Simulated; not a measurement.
# Sn2PW3: a trial structure relaxed, part 4 of 4

Aim: relax a trial structure of Sn2PW3 and see where it ends.

DFT PBE, scalar-relativistic, plane waves, PAW. Earlier steps stand in the parts before.

### 5 Relaxation on the finer mesh

The end of the coarse run is made exact in the group found at a tolerance of 0.06 Å and reduced to its primitive cell.

input.yaml reads:

```yaml
crystal:
  lattice:
    - [5.3746831249, 0.0, 0.0]
    - [-2.6873415625, 4.6546121235, 0.0]
    - [0.0, 0.0, 4.8884008449]
  atoms:
    - { symbol: Sn, position: [0.3333333333, 0.6666666667, 0.5] }
    - { symbol: Sn, position: [0.6666666667, 0.3333333333, 0.5] }
    - { symbol: P, position: [0.0, 0.0, 0.0] }
    - { symbol: W, position: [0.5, 0.5, 0.0] }
    - { symbol: W, position: [0.5, 0.0, 0.0] }
    - { symbol: W, position: [0.0, 0.5, 0.0] }
basis:
  ecutwfc: 420
kpoints:
  mp_grid: { grid: [12, 12, 8] }
hamiltonian:
  xc: pbe
scf:
  occupations: { method: gaussian, width: 0.1 }
output:
  forces: true
  stress: true
  eigenvalues: true
relax:
  adjacent_minimum: "off"
  f_tol: 0.01
  max_steps: 80
  cell: { stress_tol: 0.05 }
```

The run is started by

```sh
$ dft run input.yaml --threads 1 --pin off --max-ram 2560MiB --backend cpu --events-out ev --progress --plain --runs-dir out
```

What it wrote:

```text
Warning: RAYON_NUM_THREADS=1 ignored (pool sized by the plan → 1); use --threads N
Engine: dft, aarch64-unknown-linux-gnu
Pseudopotentials: kind: paw
Pseudopotential: Sn, paw, valence charge 14, recommended cutoff 420 eV (normal), Sn.paw
Pseudopotential: P, paw, valence charge 5, recommended cutoff 420 eV (normal), P.paw
Pseudopotential: W, paw, valence charge 14, recommended cutoff 420 eV (normal), W.paw
Functional definition: PBE
  parameter kappa = 0.804
  parameter beta = 0.06672455060314922
  exchange = pbe_x(kappa = kappa, mu = beta*pi^2/3)
  correlation = pbe_c(beta = beta)
Crystal: 6 atoms, lattice volume = 122.293 Å³
Basis set: ecut = 420 eV, 2363 PW (Γ), exchange–correlation on 72×72×72 points (8 copies of the dense FFT grid, shifted against one another)
Bands: 45, of which v1, the nominal top of the filled ones, is band 38 counted from 1 (37 counted from 0)
Symmetry: 24 space group operations
Space group: P6/mmm (ITA 191), of the structure as read, at distance tolerance 5.0e-5 Å
k-points: 95 of 1152
Non-local potential: Sn, projectors of the file, l = 0: 2, l = 1: 2, l = 2: 2, l = 3: 2
Non-local potential: P, projectors of the file, l = 0: 2, l = 1: 2, l = 2: 2
Non-local potential: W, projectors of the file, l = 0: 3, l = 1: 2, l = 2: 2, l = 3: 1
PAW form: soft (Blöchl's): semilocal exchange-correlation on the pseudo side does not see the compensation charge
PAW one-centre angular grid: Sn, 590 points (default); XC on 64 Gauss nodes
PAW one-centre angular grid: P, 110 points (default); XC on 64 Gauss nodes
PAW one-centre angular grid: W, 590 points (default); XC on 64 Gauss nodes
Initial density: superposition of atomic densities (neutral atoms: chi_scale 0, normalization atom), corrected by the library's trained network
Initial wavefunctions: pseudopotential atomic-orbital guess
Functional: x = pbe(κ = 0.804, μ = 0.2195149727645171), c = pbe(β = 0.06672455060314922)
SCF iter   1: F=—  HF=-43956.094150 eV  |F-HF|=—  |Δ(HF+E_count)|=         —  Δρ=6.03e-3  dr2=4.36e-2  ethr=1.77e-3  ⟨swp⟩=6.1  Hψ=16107  notcnv=0
preconditioner: auto → LDOS  [metal: Δε(μ)=0.022 eV  Ē_g=12.654 eV  σ=0.100 eV  W_gap=0.13  n_scr=26 (ndim 8)  ℏωp=24.0 eV  f_vac=0.038  D(μ)=4.05/eV (n_scr^D=26)  β→1.0]
SCF iter   2: F=—  HF=-43956.086929 eV  |F-HF|=—  |Δ(HF+E_count)|=   7.22e-3  Δρ=2.43e-3  dr2=1.01e-2  ethr=5.82e-5  ⟨swp⟩=2.8  Hψ=9353  notcnv=0  defer=14
SCF iter   3: F=—  HF=-43956.084195 eV  |F-HF|=—  |Δ(HF+E_count)|=   2.73e-3  Δρ=3.56e-4  dr2=1.86e-4  ethr=1.35e-5  ⟨swp⟩=3.0  Hψ=8197  notcnv=0  defer=14
SCF iter   4: F=—  HF=-43956.084196 eV  |F-HF|=—  |Δ(HF+E_count)|=   6.44e-7  Δρ=8.07e-5  dr2=7.13e-6  ethr=2.48e-7  ⟨swp⟩=2.0  Hψ=6542  notcnv=0  defer=14
SCF iter   5: F=—  HF=-43956.084188 eV  |F-HF|=—  |Δ(HF+E_count)|=   8.05e-6  Δρ=2.58e-5  dr2=7.12e-7  ethr=9.51e-9  ⟨swp⟩=2.0  Hψ=6582  notcnv=0  defer=13
SCF iter   6: F=-43956.084188 eV  HF=-43956.084188 eV  |F-HF|=2.22e-8  |Δ(HF+E_count)|=   8.18e-8  Δρ=5.01e-6  dr2=2.59e-8  ethr=1.33e-10  ⟨swp⟩=10.0  Hψ=19604  notcnv=0
SCF 1 converged in 6 iterations: F = -43956.084188 eV  dr2 = 2.59e-8
relax step   1: F+E_penalty+E_count = -43956.08418781 eV  Δ(F+E_penalty+E_count) = +0.000e0 eV  max|allowed force component| = 3.161e-17 eV/Å  Δτ_max = 0.0000 Å  P = -0.161 GPa  Ω = 122.293 Å³  (6 SCF iters, dr2 threshold 1.00e-7 eV, accepted)
Crystal: 6 atoms, lattice volume = 122.258 Å³
Basis set: ecut = 420 eV, 2399 PW (Γ), exchange–correlation on 72×72×72 points (8 copies of the dense FFT grid, shifted against one another)
Initial density: handed on by an earlier stage of this run
Initial wavefunctions: those handed on with the density
iter 1 solved again at ethr=9.21e-7 eV; its pass at ethr=3.10e-3 eV (dr2=6.91e-4 eV) is discarded
SCF iter   1: F=—  HF=-43956.084960 eV  |F-HF|=—  |Δ(HF+E_count)|=         —  Δρ=8.15e-4  dr2=9.89e-4  ethr=9.21e-7  ⟨swp⟩=2.9  Hψ=23003  notcnv=0
preconditioner: auto → LDOS  [metal: Δε(μ)=0.020 eV  Ē_g=12.648 eV  σ=0.100 eV  W_gap=0.11  n_scr=26 (ndim 8)  ℏωp=24.0 eV  f_vac=0.037  D(μ)=4.17/eV (n_scr^D=26)  β→1.0]
SCF iter   2: F=—  HF=-43956.084719 eV  |F-HF|=—  |Δ(HF+E_count)|=   2.41e-4  Δρ=4.37e-4  dr2=2.21e-4  ethr=9.21e-7  ⟨swp⟩=2.0  Hψ=7844  notcnv=0
SCF iter   3: F=—  HF=-43956.084641 eV  |F-HF|=—  |Δ(HF+E_count)|=   7.79e-5  Δρ=4.75e-5  dr2=2.16e-6  ethr=2.95e-7  ⟨swp⟩=2.9  Hψ=8052  notcnv=0
SCF iter   4: F=-43956.084641 eV  HF=-43956.084641 eV  |F-HF|=1.67e-7  |Δ(HF+E_count)|=   3.86e-7  Δρ=1.35e-5  dr2=2.20e-7  ethr=8.00e-10  ⟨swp⟩=7.3  Hψ=18581  notcnv=0
SCF 2 converged in 4 iterations: F = -43956.084641 eV  dr2 = 2.20e-7
relax step   2: F+E_penalty+E_count = -43956.08464132 eV  Δ(F+E_penalty+E_count) = -4.535e-4 eV  max|allowed force component| = 1.773e-17 eV/Å  Δτ_max = 0.0000 Å  P = +0.177 GPa  Ω = 122.258 Å³  energy of the carried Pulay correction = +1.457e-5 eV  (4 SCF iters, dr2 threshold 6.00e-7 eV, accepted)
Crystal: 6 atoms, lattice volume = 122.301 Å³
iter 1 solved again at ethr=1.27e-7 eV; its pass at ethr=3.10e-3 eV (dr2=9.53e-5 eV) is discarded
SCF iter   1: F=—  HF=-43956.085917 eV  |F-HF|=—  |Δ(HF+E_count)|=         —  Δρ=3.75e-4  dr2=2.10e-4  ethr=1.27e-7  ⟨swp⟩=3.5  Hψ=22036  notcnv=0
eigensolver tolerance schedule calibrated: the retry pair's looser diagonalisation under-reported the residual by θ = 0.55 (0.12/decade); ethr = c·dr2/N_el runs at the constant in force after the calibration composes with the one it found (an armed cap, an earlier calibration), c = 6.4e-2
preconditioner: auto → LDOS  [metal: Δε(μ)=0.023 eV  Ē_g=12.638 eV  σ=0.100 eV  W_gap=0.13  n_scr=26 (ndim 8)  ℏωp=24.0 eV  f_vac=0.037  D(μ)=4.14/eV (n_scr^D=26)  β→1.0]
SCF iter   2: F=—  HF=-43956.085857 eV  |F-HF|=—  |Δ(HF+E_count)|=   6.03e-5  Δρ=2.06e-4  dr2=5.01e-5  ethr=1.27e-7  ⟨swp⟩=2.0  Hψ=7866  notcnv=0
SCF iter   3: F=-43956.085840 eV  HF=-43956.085840 eV  |F-HF|=8.25e-8  |Δ(HF+E_count)|=   1.61e-5  Δρ=2.13e-5  dr2=4.28e-7  ethr=5.14e-10  ⟨swp⟩=5.7  Hψ=22136  notcnv=0
SCF 3 converged in 3 iterations: F = -43956.085840 eV  dr2 = 4.28e-7
relax step   3: F+E_penalty+E_count = -43956.08584038 eV  Δ(F+E_penalty+E_count) = -1.199e-3 eV  max|allowed force component| = 3.547e-17 eV/Å  Δτ_max = 0.0000 Å  P = -0.017 GPa  Ω = 122.301 Å³  energy of the carried Pulay correction = -1.241e-6 eV  (3 SCF iters, dr2 threshold 6.00e-7 eV, accepted)
Initial wavefunctions: pseudopotential atomic-orbital guess (no wavefunctions were taken with the density)
iter 1 solved again at ethr=5.93e-8 eV; its pass at ethr=3.10e-3 eV (dr2=4.45e-5 eV) is discarded
SCF iter   1: F=—  HF=-43956.085853 eV  |F-HF|=—  |Δ(HF+E_count)|=         —  Δρ=2.71e-5  dr2=4.52e-7  ethr=5.93e-8  ⟨swp⟩=4.2  Hψ=30208  notcnv=0
preconditioner: auto → LDOS  [metal: Δε(μ)=0.022 eV  Ē_g=12.638 eV  σ=0.100 eV  W_gap=0.12  n_scr=26 (ndim 8)  ℏωp=24.0 eV  f_vac=0.037  D(μ)=4.15/eV (n_scr^D=26)  β→1.0]
SCF iter   2: F=—  HF=-43956.085847 eV  |F-HF|=—  |Δ(HF+E_count)|=   6.12e-6  Δρ=1.03e-5  dr2=9.57e-8  ethr=6.03e-10  ⟨swp⟩=2.5  Hψ=8385  notcnv=0
SCF iter   3: F=—  HF=-43956.085847 eV  |F-HF|=—  |Δ(HF+E_count)|=   3.83e-8  Δρ=2.60e-6  dr2=5.74e-9  ethr=1.28e-10  ⟨swp⟩=2.0  Hψ=6701  notcnv=0
SCF iter   4: F=—  HF=-43956.085847 eV  |F-HF|=—  |Δ(HF+E_count)|=   2.40e-9  Δρ=5.83e-7  dr2=5.00e-10  ethr=7.66e-12  ⟨swp⟩=2.0  Hψ=6651  notcnv=0
SCF iter   5: F=-43956.085847 eV  HF=-43956.085847 eV  |F-HF|=6.55e-11  |Δ(HF+E_count)|=  5.82e-11  Δρ=9.97e-8  dr2=7.46e-12  ethr=1.00e-12  ⟨swp⟩=6.8  Hψ=17654  notcnv=0
SCF 4 converged in 5 iterations: F = -43956.085847 eV  dr2 = 7.46e-12
relax step   4: F+E_penalty+E_count = -43956.08584684 eV  Δ(F+E_penalty+E_count) = -6.462e-6 eV  max|allowed force component| = 4.009e-17 eV/Å  Δτ_max = 0.0000 Å  P = -0.018 GPa  Ω = 122.301 Å³  stress off target by 1.79e-2 GPa  SCF on the basis re-selected at this cell (its energy is not comparable with the rows above)  (5 SCF iters)
basis re-selected at this cell: Δ(F+E_penalty+E_count) = -6.462e-6 eV, ΔP = -0.001 GPa vs the last step (what re-selecting the basis moved, of the pressure what is left beyond the Pulay correction that the steps carried, after the strain that the cell walked since its last selection, with what the two solves' SCF thresholds leave and, on support functions, any second-order correction that the steps lacked; it is no measure of the basis error at this ecutwfc). This SCF's stress stands 1.79e-2 GPa from its target on what of the cell is left free (relax.cell.stress_tol is 5.00e-2 GPa) and its largest allowed force component is 4.01e-17 eV/Å (relax.f_tol is 1.00e-2 eV/Å): within both
SCF converged after 5 iterations
Free energy (F): -43956.085847 eV
Harris-Foulkes:  -43956.085847 eV  (|F-HF|=6.55e-11)
Internal energy: -43956.065099 eV  (E = F + TS)
E sigma→0 (E₀):  -43956.075473 eV
Entropy (-TS):   -0.020748 eV (-3.458 meV/atom)
Fermi energy:    14.889248 eV
--- Per-component energies (eV) ---
  E_band       = -592.095604
  E_kinetic    = 1798.387395
  E_local      = -5063.420884  (includes V_loc(G=0)·N_el)
  E_nonlocal   = -25.451324
  E_hartree    = 2385.027895
  E_xc         = -1625.226555
  E_vxc        = -967.203863  (∫ρ·V_xc dr)
  E_paw        = -34536.780426  (= ΣΔE_a)
  E_vpaw       = -1104.462634  (= ΣTr[D̂ρ^β])
  E_aug_tail   = -0.000169  (compensation charges beyond the density's cutoff)
  E_ewald      = -6888.601032
  E_smearing   = -0.020748  (= −TS)
  E_closure    = -0.000000  (closes the sum)
  Σ components = -43956.085847   (vs F -43956.085847, Δ=0.00e0)
--- Forces (eV/Å), atoms counted from 1 ---
  atom   1  Sn     0.00000000     0.00000000    -0.00000000
  atom   2  Sn    -0.00000000    -0.00000000     0.00000000
  atom   3  P     -0.00000000    -0.00000000     0.00000000
  atom   4  W      0.00000000     0.00000000     0.00000000
  atom   5  W      0.00000000    -0.00000000     0.00000000
  atom   6  W     -0.00000000     0.00000000     0.00000000
  max |Σ_I F_I| component: 1.39e-17 eV/Å
--- Stress (GPa, compression-positive) ---
       -0.017650       0.000000      -0.000000
        0.000000      -0.017650       0.000000
       -0.000000       0.000000      -0.017919
  P = ⅓ Tr σ = -0.0177 GPa (-0.177 kbar)
--- Band table (eV; the first three rows and the last of 95) ---
  k-point 0: bands = ["-59.3849", "-59.2691", "-59.2691", "-24.3544", "-23.9936", "-23.9936", "-23.7520", "-23.5670", "-23.5670", "-23.3145", "-22.9654", "-22.9654", "-6.8538", "-6.8538", "-6.8097", "-6.7766", "-6.7766", "-6.7488", "-6.7488", "-6.7155", "-6.7155", "-6.6651", "2.6081", "4.7713", "9.2287", "9.5083", "9.7555", "10.0514", "10.0514", "11.2169", "11.4142", "11.4142", "11.6651", "11.6651", "12.4587", "12.4587", "14.5877", "15.6473", "16.0259", "16.0259", "16.6318", "16.9563", "16.9563", "17.1581", "17.1581"]
  k-point 1: bands = ["-59.3849", "-59.2691", "-59.2691", "-24.3541", "-23.9937", "-23.9937", "-23.7527", "-23.5669", "-23.5669", "-23.3145", "-22.9654", "-22.9654", "-6.8533", "-6.8533", "-6.8067", "-6.7802", "-6.7802", "-6.7490", "-6.7490", "-6.7140", "-6.7140", "-6.6687", "2.6596", "4.8192", "8.8296", "8.9944", "10.1477", "10.1477", "10.6504", "11.2202", "11.4259", "11.4259", "11.7183", "11.7183", "12.3498", "12.3498", "14.2023", "15.7020", "16.0265", "16.0265", "16.6190", "17.0376", "17.0376", "17.3093", "17.3093"]
  k-point 2: bands = ["-59.3849", "-59.2691", "-59.2691", "-24.3533", "-23.9937", "-23.9937", "-23.7545", "-23.5666", "-23.5666", "-23.3145", "-22.9655", "-22.9655", "-6.8520", "-6.8520", "-6.7996", "-6.7888", "-6.7888", "-6.7494", "-6.7494", "-6.7102", "-6.7102", "-6.6774", "2.7871", "4.9633", "8.2659", "8.4179", "10.3801", "10.3801", "11.2359", "11.4632", "11.4632", "11.8457", "11.9175", "11.9175", "12.1043", "12.1043", "13.5736", "15.7505", "16.0131", "16.0131", "16.5300", "16.5300", "16.5883", "17.0131", "17.0131"]
  k-point 94: bands = ["-59.3273", "-59.3273", "-59.2692", "-23.8653", "-23.8653", "-23.8614", "-23.6624", "-23.6624", "-23.5667", "-23.4785", "-23.4785", "-23.1193", "-6.9282", "-6.8456", "-6.8456", "-6.8104", "-6.7543", "-6.7543", "-6.6964", "-6.6914", "-6.6914", "-6.6664", "3.9596", "6.5080", "6.5080", "8.4247", "8.4247", "9.5110", "10.5269", "10.5269", "12.2450", "12.3790", "12.3790", "12.9403", "12.9403", "13.8379", "14.2983", "15.0051", "15.0051", "15.2297", "15.2297", "15.4707", "16.0877", "17.1484", "18.7751"]
--- Relaxed structure (3 steps of the walk, 3 accepted, 1 SCFs on fresh bases) ---
  F+E_penalty+E_count = -43956.08584684 eV   max|allowed force component| = 4.009e-17 eV/Å   (the final SCF, on the basis selected at the relaxed cell)
  cell:  # Å, volume = 122.3012 Å³
    - [5.364772782082541, 2.88143082359046e-11, 0.0]
    - [-2.682386391066225, 4.646029514800393, 0.0]
    - [0.0, 0.0, 4.90678792671633]
  atoms:
    - { symbol: Sn, position: [0.3333333333333333, 0.6666666666666667, 0.5] }
    - { symbol: Sn, position: [0.6666666666666669, 0.3333333333333333, 0.5] }
    - { symbol: P, position: [-1.0213586745503065e-35, -1.6881163186921755e-35, 0.0] }
    - { symbol: W, position: [0.5, 0.49999999999999994, 0.0] }
    - { symbol: W, position: [0.49999999999999994, -4.0389678347315804e-28, 0.0] }
    - { symbol: W, position: [0.0, 0.5, 0.0] }
```

Wall time 2 min (1 thread of Arm Neoverse V2, shared host); peak memory 0.65 GiB.

The steps of the relaxation:

```csv
step,E - E(step 1) (eV/cell),largest force component (eV/Å),pressure (GPa),volume (Å³)
1,0.0000,0.0000,-0.16,122.29
2,-0.0005,0.0000,0.18,122.26
3,-0.0017,0.0000,-0.02,122.30
4,-0.0017,0.0000,-0.02,122.30
```

Step 1 is the start. Step 4 repeats the geometry before it on a plane-wave basis chosen anew for that cell, so its energy need not be comparable with the rows above.

|  | before | after | change |
| --- | --- | --- | --- |
| a (Å) | 5.375 | 5.365 | -0.2 % |
| b (Å) | 5.375 | 5.365 | -0.2 % |
| c (Å) | 4.888 | 4.907 | +0.4 % |
| volume (Å³/atom) | 20.38 | 20.38 | 0.0 % |
| shortest distance (Å) | 2.687 | 2.682 | -0.2 % |
| space group (0.01 Å) | P6/mmm | P6/mmm | same |

Forces and stress were held to the start's 24 operations: a distortion of lower symmetry was not tested.

### 6 Variant: ecutwfc 550 eV, xc rpbe

input.yaml reads:

```yaml
crystal:
  lattice:
    - [5.3647727821, 0.0, 0.0]
    - [-2.6823863911, 4.6460295148, 0.0]
    - [0.0, 0.0, 4.9067879267]
  atoms:
    - { symbol: Sn, position: [0.3333333333, 0.6666666667, 0.5] }
    - { symbol: Sn, position: [0.6666666667, 0.3333333333, 0.5] }
    - { symbol: P, position: [0.0, 0.0, 0.0] }
    - { symbol: W, position: [0.5, 0.5, 0.0] }
    - { symbol: W, position: [0.5, 0.0, 0.0] }
    - { symbol: W, position: [0.0, 0.5, 0.0] }
basis:
  ecutwfc: "550 eV"
kpoints:
  mp_grid: { grid: [12, 12, 8] }
hamiltonian:
  xc: rpbe
scf:
  occupations: { method: gaussian, width: 0.1 }
output:
  forces: true
  eigenvalues: true
  stress: true
```

The run is started by

```sh
$ dft run input.yaml --threads 1 --pin off --max-ram 2560MiB --backend cpu --events-out ev --progress --plain --runs-dir out
```

What it wrote (excerpt; [...] marks lines left out):

```text
Warning: RAYON_NUM_THREADS=1 ignored (pool sized by the plan → 1); use --threads N
[...]
Pseudopotentials: kind: paw
Pseudopotential: Sn, paw, valence charge 14, recommended cutoff 420 eV (normal), Sn.paw
Pseudopotential: P, paw, valence charge 5, recommended cutoff 420 eV (normal), P.paw
Pseudopotential: W, paw, valence charge 14, recommended cutoff 420 eV (normal), W.paw
Functional definition: RPBE
[...]
Crystal: 6 atoms, lattice volume = 122.301 Å³
[...]
  atom   3  P     -0.00000000     0.00000000     0.00000000
  atom   4  W     -0.00000000     0.00000000     0.00000000
  atom   5  W     -0.00000000    -0.00000000     0.00000000
  atom   6  W      0.00000000     0.00000000     0.00000000
[...]
--- Stress (GPa, compression-positive) ---
        2.468533      -0.000000       0.000000
       -0.000000       2.468533       0.000000
        0.000000       0.000000       2.296833
  P = ⅓ Tr σ = 2.4113 GPa (24.113 kbar)
--- Band table (eV; the first three rows and the last of 95) ---
[...]
```

Run time: 34 s. Hardware: 1 thread of Arm Neoverse V2, shared host; peak memory 0.77 GiB.

| run | ending | energy change | pressure (GPa) | gap (eV) | force (eV/Å) | cycles | time |
| --- | --- | --- | --- | --- | --- | --- | --- |
| step 5 | converged | - | 0.0 | 0.00 | 0.00 | - | 2 min |
| variant | converged | not comparable | 2.4 | 0.00 | 0.00 | 6 | 34 s |

A change of functional puts the total energy on another scale; the pressure goes from 0.0 to 2.4 GPa. The cutoff changed too.

### 7 Results

This closing draws on all 4 parts. Changes of volume or cell count from the first structure of part 1.

| quantity | value |
| --- | --- |
| symmetry at the end (tolerance 0.05 Å) | space group P6/mmm (No. 191) |
| conventional cell | a = 5.365 Å, b = 5.365 Å, c = 4.907 Å, α = 90.00°, β = 90.00°, γ = 120.00° |
| volume | 20.38 Å³/atom |
| energy over the elements, grey Sn, black P | +0.42 eV/atom |
| gap on the mesh | none (metal) |

**Reading.** The symmetry goes from space group P-6m2 (No. 187) to space group P6/mmm (No. 191), and the volume per atom shrinks by 21.3 % from the first guess. With a positive formation energy it can't be a ground state. No finished test with a distortion of lower symmetry is shown, so the end may be a saddle point. Spin-orbit coupling is left out for W.
